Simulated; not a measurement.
# TiBr3: what a guessed cell relaxes into, part 2 of 2

The task: take a trial cell of TiBr3 to zero force and stress.

DFT PBE, scalar-relativistic, plane waves, PAW. The steps go on from the part before.

### Step 4. Full relaxation

The end of the coarse run is made exact in the group found at a tolerance of 0.06 Å and reduced to its primitive cell.

Contents of input.yaml:

```yaml
crystal:
  lattice:
    - [5.061835452, 0.0, 0.0]
    - [-2.530917726, 4.3836780912, 0.0]
    - [0.0, 0.0, 5.0518375842]
  atoms:
    - { symbol: Ti, position: [0.0, 0.0, 0.0], spin: 0.97 }
    - { symbol: Br, position: [0.3333333333, 0.6666666667, 0.0] }
    - { symbol: Br, position: [0.6666666667, 0.3333333333, 0.0] }
    - { symbol: Br, position: [0.0, 0.0, 0.5] }
basis:
  ecutwfc: 420
kpoints:
  mp_grid: { grid: [12, 12, 10] }
hamiltonian:
  xc: pbe
scf:
  occupations: { method: gaussian, width: 0.1 }
output:
  forces: true
  stress: true
  eigenvalues: true
  populations: true
  write_density: true
  write_potential: true
  elf: true
  volumetric_format: npy
magnetization:
  spin_polarized: true
relax:
  adjacent_minimum: "off"
  f_tol: 0.01
  max_steps: 80
  cell: { stress_tol: 0.05 }
```

On the command line:

```sh
$ dft run input.yaml --threads 1 --pin off --max-ram 2560MiB --backend cpu --events-out ev --progress --plain --runs-dir out
```

The log of the run, shortened:

```text
Warning: RAYON_NUM_THREADS=1 ignored (pool sized by the plan → 1); use --threads N
[...]
Pseudopotentials: kind: paw
Pseudopotential: Ti, paw, valence charge 12, recommended cutoff 420 eV (normal), Ti.paw
Pseudopotential: Br, paw, valence charge 7, recommended cutoff 420 eV (normal), Br.paw
Functional definition: PBE
[...]
Crystal: 4 atoms, lattice volume = 112.098 Å³
Basis set: ecut = 420 eV, 2183 PW (Γ), exchange–correlation on 72×72×72 points (8 copies of the dense FFT grid, shifted against one another)
Bands: 21, of which v1, the nominal top of the filled ones, is band 17 counted from 1 (16 counted from 0)
Symmetry: 24 space group operations
Space group: P6/mmm (ITA 191), of the structure as read, at distance tolerance 4.8e-5 Å
Magnetic group: BNS 191.233 (UNI 1463), of the structure as read, at distance tolerance 4.8e-5 Å
k-points: 114 of 1440
[...]
Starting moments: Σ|m| = 0.97 μB on 1 of 4 sites
[...]
--- Relaxed structure (3 steps of the walk, 3 accepted, 1 SCFs on fresh bases) ---
  F+E_penalty+E_count = -10852.35848485 eV   max|allowed force component| = 2.220e-16 eV/Å   (the final SCF, on the basis selected at the relaxed cell)
  cell:  # Å, volume = 111.8035 Å³
    - [5.0692868894078265, -1.617483316797911e-33, 0.0]
    - [-2.5346434447039132, 4.390131225298574, -3.310115414202423e-19]
    - [0.0, -3.8146426607053697e-19, 5.0237853165511135]
  atoms:
    - { symbol: Ti, position: [3.2139461044370718e-34, 5.720587209142575e-35, -5.795634610449096e-70] }
    - { symbol: Br, position: [0.3333333333333332, 0.6666666666666666, 5.958345765448011e-34] }
    - { symbol: Br, position: [0.6666666666666666, 0.33333333333333326, -6.018531076210112e-34] }
    - { symbol: Br, position: [3.069450848867157e-34, -5.416677968589101e-35, 0.49999999999999994] }
--- Löwdin populations: 4 sites ---
  site symbol       q [e]    m [muB]
     0     Ti     11.2032     1.1459
     1     Br      7.2265    -0.0528
     2     Br      7.2265    -0.0528
     3     Br      7.1768    -0.0558
  spilling = 0.005062 (of n_electrons = 33.000000)
```

It took 2.2 min on 1 thread of Arm Neoverse V2, shared host; peak memory 0.68 GiB.

Relaxation path:

| step | E - E(step 1) (eV/cell) | largest force component (eV/Å) | pressure (GPa) | volume (Å³) |
| --- | --- | --- | --- | --- |
| 1 | 0.0000 | 0.0000 | -0.14 | 112.10 |
| 2 | -0.0011 | 0.0000 | 0.00 | 111.77 |
| 3 | -0.0012 | 0.0000 | -0.01 | 111.80 |
| 4 | -0.0012 | 0.0000 | -0.01 | 111.80 |

Step 1 is the start. Step 4 repeats the geometry before it on a plane-wave basis chosen anew for that cell, so its energy need not be comparable with the rows above.

|  | before | after | change |
| --- | --- | --- | --- |
| a (Å) | 5.062 | 5.069 | +0.1 % |
| b (Å) | 5.062 | 5.069 | +0.1 % |
| c (Å) | 5.052 | 5.024 | -0.6 % |
| volume (Å³/atom) | 28.02 | 27.95 | -0.3 % |
| shortest distance (Å) | 2.526 | 2.512 | -0.6 % |
| space group (0.01 Å) | P6/mmm | P6/mmm | same |

Forces and stress were held to the start's 24 operations: a distortion of lower symmetry was not tested.

Per atom:

```tsv
atom	moment in the atom's sphere (μB)	Löwdin electrons
Ti1	0.89	11.20
Br2	-0.04	7.23
Br3	-0.04	7.23
Br4	-0.03	7.18
```

The Löwdin counts miss 0.17 of the 33 electrons, which the atomic orbitals do not span, so they are no charges.

Density in a lattice plane of the grid's cell (edges 5.07 and 5.07 Å, at 0.000 of the third edge), which holds Ti and Br.

Ten even steps from ' ' (0.13 e/Å³) to '@' (10.18 e/Å³):
```
%%**--..                                ..==##%%
++::..                                  ..--++**
..                                        ..::::
                                                
                                                
                                                
                                                
                                                
                                                
                                                
                                                
                                                
                                                
                                                
                                                
                                                
..::::..                                        
++**++--..                                  ..::
%%%%##==..                                ..--**
@@@@**::                                  ::**@@
```
Columns run along the first of these edges and rows up along the second, over one cell in 24 and 20 even steps from the bottom left corner. Atoms in the plane (fractional): Ti at (0.00, 0.00), Br at (0.33, 0.67), Br at (0.67, 0.33).

ELF in the same plane.

Values, 12 rows by 12 columns:
```
0.50 0.51 0.10 0.34 0.52 0.56 0.56 0.52 0.33 0.09 0.50 0.53
0.34 0.10 0.47 0.82 0.82 0.74 0.85 0.82 0.48 0.09 0.32 0.50
0.08 0.34 0.82 0.80 0.23 0.19 0.86 0.82 0.35 0.08 0.09 0.09
0.15 0.52 0.82 0.23 0.02 0.21 0.84 0.52 0.18 0.35 0.48 0.33
0.15 0.56 0.74 0.19 0.21 0.73 0.56 0.17 0.52 0.82 0.82 0.52
0.14 0.56 0.85 0.86 0.84 0.56 0.14 0.56 0.84 0.86 0.85 0.56
0.15 0.52 0.82 0.82 0.52 0.17 0.56 0.73 0.21 0.19 0.74 0.56
0.15 0.33 0.48 0.35 0.18 0.52 0.84 0.21 0.02 0.23 0.82 0.52
0.08 0.09 0.09 0.08 0.35 0.82 0.86 0.19 0.23 0.80 0.82 0.34
0.34 0.50 0.32 0.09 0.48 0.82 0.85 0.74 0.82 0.82 0.47 0.10
0.50 0.53 0.50 0.09 0.33 0.52 0.56 0.56 0.52 0.34 0.10 0.51
0.00 0.50 0.34 0.08 0.15 0.15 0.14 0.15 0.15 0.08 0.34 0.50
```
Columns run along the first of these edges and rows up along the second, over one cell in 12 and 12 even steps from the bottom left corner. Atoms in the plane (fractional): Ti at (0.00, 0.00), Br at (0.33, 0.67), Br at (0.67, 0.33).

Both are smooth fields of the valence electrons: close to the nuclei they are not physical.

Spin density (up less down) in a lattice plane of the grid's cell (edges 5.07 and 5.07 Å, at 0.000 of the third edge), which holds Ti and Br.

Ten even steps from '0' (-0.02 e/Å³) to '9' (0.91 e/Å³):
```
741000000000000000000147
210000000000000000000133
000000000000000000000000
000000000000000000000000
000000000000000000000000
000000000000000000000000
000000000000000000000000
000000000000000000000000
000000000000000000000000
000000000000000000000000
000000000000000000000000
000000000000000000000000
000000000000000000000000
000000000000000000000000
000000000000000000000000
000000000000000000000000
000000000000000000000000
233100000000000000000001
774100000000000000000014
984100000000000000000148
```
Columns run along the first of these edges and rows up along the second, over one cell in 24 and 20 even steps from the bottom left corner. Atoms in the plane (fractional): Ti at (0.00, 0.00), Br at (0.33, 0.67), Br at (0.67, 0.33).

The highest ELF values outside the cores: 0.91 beside Br, off the lines to its neighbours, 0.8 Å from Br; 0.89 in the shell around Br, 0.9 Å from Br.

### Step 5. Changing settings: mp_grid.grid [6, 6, 5]

Contents of input.yaml:

```yaml
crystal:
  lattice:
    - [5.0692868894, 0.0, 0.0]
    - [-2.5346434447, 4.3901312253, 0.0]
    - [0.0, 0.0, 5.0237853166]
  atoms:
    - { symbol: Ti, position: [0.0, 0.0, 0.0], spin: 0.97 }
    - { symbol: Br, position: [0.3333333333, 0.6666666667, 0.0] }
    - { symbol: Br, position: [0.6666666667, 0.3333333333, 0.0] }
    - { symbol: Br, position: [0.0, 0.0, 0.5] }
basis:
  ecutwfc: 420
kpoints:
  mp_grid: { grid: [6, 6, 5] }
hamiltonian:
  xc: pbe
scf:
  occupations: { method: gaussian, width: 0.1 }
output:
  forces: true
  eigenvalues: true
  stress: true
magnetization:
  spin_polarized: true
```

On the command line:

```sh
$ dft run input.yaml --threads 1 --pin off --max-ram 2560MiB --backend cpu --events-out ev --progress --plain --runs-dir out
```

The log of the run:

```text
Warning: RAYON_NUM_THREADS=1 ignored (pool sized by the plan → 1); use --threads N
[... 9 set-up lines as earlier in the session ...]
Crystal: 4 atoms, lattice volume = 111.804 Å³
Basis set: ecut = 420 eV, 2183 PW (Γ), exchange–correlation on 72×72×72 points (8 copies of the dense FFT grid, shifted against one another)
Bands: 21, of which v1, the nominal top of the filled ones, is band 17 counted from 1 (16 counted from 0)
[... 2 set-up lines as earlier in the session ...]
Magnetic group: BNS 191.233 (UNI 1463), of the structure as read, at distance tolerance 4.8e-5 Å
k-points: 21 of 180
[... 5 set-up lines as earlier in the session ...]
Initial density: superposition of atomic densities (chi_scale 0.1, normalization cell, long waves kept (reshape's long-wave potential 0.00 eV rms))
Starting moments: Σ|m| = 0.97 μB on 1 of 4 sites
[... 2 set-up lines as earlier in the session ...]
SCF iter   1: F=—  HF=-10852.292934 eV  |F-HF|=—  |Δ(HF+E_count)|=         —  Δρ=2.21e-2 (↑2.21e-2 ↓1.03e-2)  dr2=1.44e0  dr2_m=9.48e-2  M=1.065 μB ∫|m|=1.336 μB  β_m=0.30  ethr=3.10e-3  ⟨swp⟩=6.1  Hψ=4462  notcnv=0
Mixer restart at iter 1: flushing history
preconditioner: auto → Kerker (q_TF=auto, 2.226 Å⁻¹)  [metal: Δε(μ)=0.003 eV  Ē_g=7.138 eV  σ=0.100 eV  W_gap=0.02  n_scr=20 (ndim 8)  ℏωp=17.6 eV  f_vac=0.069  D(μ)=3.28/eV (n_scr^D=20)]
spin=Collinear: Kerker preconditioning applied to the charge; magnetization (m = ρ↑ − ρ↓) channel mixes plain (no charge-response kernel on spin).
SCF iter   2: F=—  HF=-10852.389610 eV  |F-HF|=—  |Δ(HF+E_count)|=   9.67e-2  Δρ=1.29e-2 (↑1.29e-2 ↓7.51e-3)  dr2=5.59e-1  dr2_m=3.35e-2  M=1.013 μB ∫|m|=1.287 μB  β_m=0.50  ethr=3.10e-3  ⟨swp⟩=2.0  Hψ=1387  notcnv=0  defer=15
SCF iter   3: F=—  HF=-10852.356372 eV  |F-HF|=—  |Δ(HF+E_count)|=   3.32e-2  Δρ=4.07e-3 (↑4.07e-3 ↓2.80e-3)  dr2=6.28e-2  dr2_m=3.23e-3  M=1.000 μB ∫|m|=1.269 μB  β_m=0.71  ethr=1.69e-3  ⟨swp⟩=2.1  Hψ=1356  notcnv=0  defer=15
SCF iter   4: F=—  HF=-10852.347345 eV  |F-HF|=—  |Δ(HF+E_count)|=   9.03e-3  Δρ=1.74e-3 (↑1.74e-3 ↓9.66e-4)  dr2=1.28e-2  dr2_m=3.33e-4  M=1.000 μB ∫|m|=1.261 μB  β_m=0.86  ethr=1.90e-4  ⟨swp⟩=2.0  Hψ=1992  notcnv=0  defer=19
SCF iter   5: F=—  HF=-10852.350813 eV  |F-HF|=—  |Δ(HF+E_count)|=   3.47e-3  Δρ=3.56e-4 (↑3.38e-4 ↓3.56e-4)  dr2=1.62e-3  dr2_m=5.30e-6  M=1.000 μB ∫|m|=1.254 μB  β_m=0.93  ethr=3.88e-5  ⟨swp⟩=2.1  Hψ=1487  notcnv=0  defer=19
SCF iter   6: F=—  HF=-10852.351683 eV  |F-HF|=—  |Δ(HF+E_count)|=   8.70e-4  Δρ=2.66e-4 (↑2.66e-4 ↓1.88e-4)  dr2=5.74e-4  dr2_m=4.11e-6  M=1.000 μB ∫|m|=1.252 μB  β_m=0.96  ethr=4.91e-6  ⟨swp⟩=2.6  Hψ=1446  notcnv=0  defer=19
SCF iter   7: F=—  HF=-10852.351910 eV  |F-HF|=—  |Δ(HF+E_count)|=   2.27e-4  Δρ=1.62e-4 (↑1.62e-4 ↓1.44e-4)  dr2=1.29e-4  dr2_m=3.84e-7  M=1.000 μB ∫|m|=1.250 μB  β_m=0.97  ethr=1.74e-6  ⟨swp⟩=2.3  Hψ=1535  notcnv=0  defer=19
SCF iter   8: F=—  HF=-10852.351949 eV  |F-HF|=—  |Δ(HF+E_count)|=   3.89e-5  Δρ=4.72e-5 (↑4.72e-5 ↓2.95e-5)  dr2=1.09e-5  dr2_m=1.28e-7  M=1.000 μB ∫|m|=1.250 μB  β_m=0.98  ethr=3.92e-7  ⟨swp⟩=2.4  Hψ=1576  notcnv=0  defer=19
SCF iter   9: F=—  HF=-10852.351980 eV  |F-HF|=—  |Δ(HF+E_count)|=   3.06e-5  Δρ=1.21e-5 (↑1.21e-5 ↓7.60e-6)  dr2=6.99e-7  dr2_m=2.17e-8  M=1.000 μB ∫|m|=1.250 μB  β_m=0.99  ethr=3.31e-8  ⟨swp⟩=2.1  Hψ=1460  notcnv=0  defer=19
SCF iter  10: F=—  HF=-10852.351980 eV  |F-HF|=—  |Δ(HF+E_count)|=   3.05e-7  Δρ=1.59e-6 (↑1.59e-6 ↓1.58e-6)  dr2=1.60e-8  dr2_m=7.95e-10  M=1.000 μB ∫|m|=1.250 μB  β_m=1.00  ethr=2.12e-9  ⟨swp⟩=2.0  Hψ=1451  notcnv=0  defer=19
SCF iter  11: F=-10852.351980 eV  HF=-10852.351980 eV  |F-HF|=7.46e-10  |Δ(HF+E_count)|=   8.39e-9  Δρ=4.33e-7 (↑3.84e-7 ↓4.33e-7)  dr2=6.85e-10  dr2_m=4.65e-11  M=1.000 μB ∫|m|=1.250 μB  ethr=4.85e-11  ⟨swp⟩=4.5  Hψ=3339  notcnv=0
SCF 1 converged in 11 iterations: F = -10852.351980 eV  dr2 = 6.85e-10
SCF converged after 11 iterations
Magnetization: 1.0000 μB (17.0000 up, 16.0000 down)
Absolute magnetization: 1.2483 μB (∫|ρ↑−ρ↓|, with the PAW one-centre terms)
Spin contamination: 0.0211 ħ² per cell (⟨S²⟩ above its minimum at these occupations)
Per-site moments (μB) at R_I (Å): [(0.8773122164158035, 1.03615572154875), (-0.04176474956220997, 1.2072860869563717), (-0.041764749562210025, 1.2072860869563717), (-0.023186143663639833, 1.03615572154875)]
Free energy (F): -10852.351980 eV
Harris-Foulkes:  -10852.351980 eV  (|F-HF|=7.46e-10)
Internal energy: -10852.339485 eV  (E = F + TS)
E sigma→0 (E₀):  -10852.345732 eV
Entropy (-TS):   -0.012495 eV (-3.124 meV/atom)
Fermi energy:    5.211552 eV
--- Per-component energies (eV) ---
  E_band       = -303.239302
  E_kinetic    = 669.166577
  E_local      = -2120.774786  (includes V_loc(G=0)·N_el)
  E_nonlocal   = 221.079610
  E_hartree    = 781.729301
  E_xc         = -889.095156
  E_vxc        = -430.300135  (∫ρ·V_xc dr)
  E_paw        = -7787.989848  (= ΣΔE_a)
  E_vpaw       = -205.868934  (= ΣTr[D̂ρ^β])
  E_aug_tail   = 0.000123  (compensation charges beyond the density's cutoff)
  E_ewald      = -1726.455306
  E_smearing   = -0.012495  (= −TS)
  E_closure    = -0.000000  (closes the sum)
  Σ components = -10852.351980   (vs F -10852.351980, Δ=0.00e0)
--- Forces (eV/Å), atoms counted from 1 ---
  atom   1  Ti    -0.00000000    -0.00000000     0.00000000
  atom   2  Br     0.00000000     0.00000000     0.00000000
  atom   3  Br     0.00000000    -0.00000000     0.00000000
  atom   4  Br     0.00000000     0.00000000     0.00000000
  max |Σ_I F_I| component: 1.07e-31 eV/Å
--- Stress (GPa, compression-positive) ---
       -0.120632      -0.000000       0.000000
        0.000000      -0.120632       0.000000
        0.000000       0.000000       0.258247
  P = ⅓ Tr σ = 0.0057 GPa (0.057 kbar)
--- Band table (eV; the first three rows and the last of 42) ---
  k-point 0 ↑: bands = ["-53.2487", "-29.5330", "-29.4628", "-29.4628", "-11.0408", "-10.1288", "-8.8044", "-0.1379", "-0.1379", "0.3832", "1.8068", "1.8068", "2.5592", "3.7030", "3.7055", "3.7055", "4.6256", "4.6256", "5.6685", "6.3135", "6.3135"]
  k-point 1 ↑: bands = ["-53.2487", "-29.5341", "-29.4627", "-29.4627", "-10.9982", "-10.1145", "-8.8020", "-0.1290", "-0.1290", "0.1440", "1.8158", "1.8158", "2.0251", "3.3495", "3.3495", "3.6478", "5.1011", "5.1011", "6.0622", "6.3144", "6.3144"]
  k-point 2 ↑: bands = ["-53.2487", "-29.5359", "-29.4626", "-29.4626", "-10.9293", "-10.0889", "-8.7982", "-0.2618", "-0.1147", "-0.1147", "1.4853", "1.8326", "1.8326", "3.0100", "3.0100", "3.5612", "5.6500", "5.6500", "6.3157", "6.3157", "6.3446"]
  k-point 20 ↓: bands = ["-52.3123", "-28.6476", "-28.6476", "-28.3661", "-10.0923", "-10.0128", "-10.0128", "-1.2538", "0.3505", "1.1334", "1.1334", "1.8068", "1.8068", "3.2358", "3.2358", "4.9113", "6.0099", "6.0099", "6.8816", "6.8816", "7.2710"]
```

Run time: 6.6 s. Hardware: 1 thread of Arm Neoverse V2, shared host; peak memory 0.4 GiB.

```tsv
run	ending	energy change	pressure (GPa)	gap (eV)	abs. moment (μB)	force (eV/Å)	cycles	time
step 4	converged	0	0.0	0.00	1.28	0.00	-	2.2 min
variant	converged	+1.6 meV/atom	0.0	0.00	1.25	0.00	11	6.6 s
```

Changing the k-point mesh moves the energy by +1.6 meV/atom. The energy is not variational in the mesh, so the sign tells nothing.

### Step 6. Outcome

This closing draws on all 2 parts. Changes of volume or cell count from the first structure of part 1.

| quantity | value |
| --- | --- |
| symmetry at the end (tolerance 0.05 Å) | space group P6/mmm (No. 191) |
| conventional cell | a = 5.069 Å, b = 5.069 Å, c = 5.024 Å, α = 90.00°, β = 90.00°, γ = 120.00° |
| volume | 27.95 Å³/atom |
| energy over the elements | -0.79 eV/atom |
| gap on the mesh | none (metal) |
| total moment | 1.00 μB/cell |

What this shows: The space group P6/mmm (No. 191) is kept, and the volume per atom shrinks by 14.1 % from the first guess. It lies below the elements, which doesn't yet make it stable: competing phases were not computed in this session. No finished test with a distortion of lower symmetry is shown, so the end may be a saddle point. Other magnetic orders were not searched.
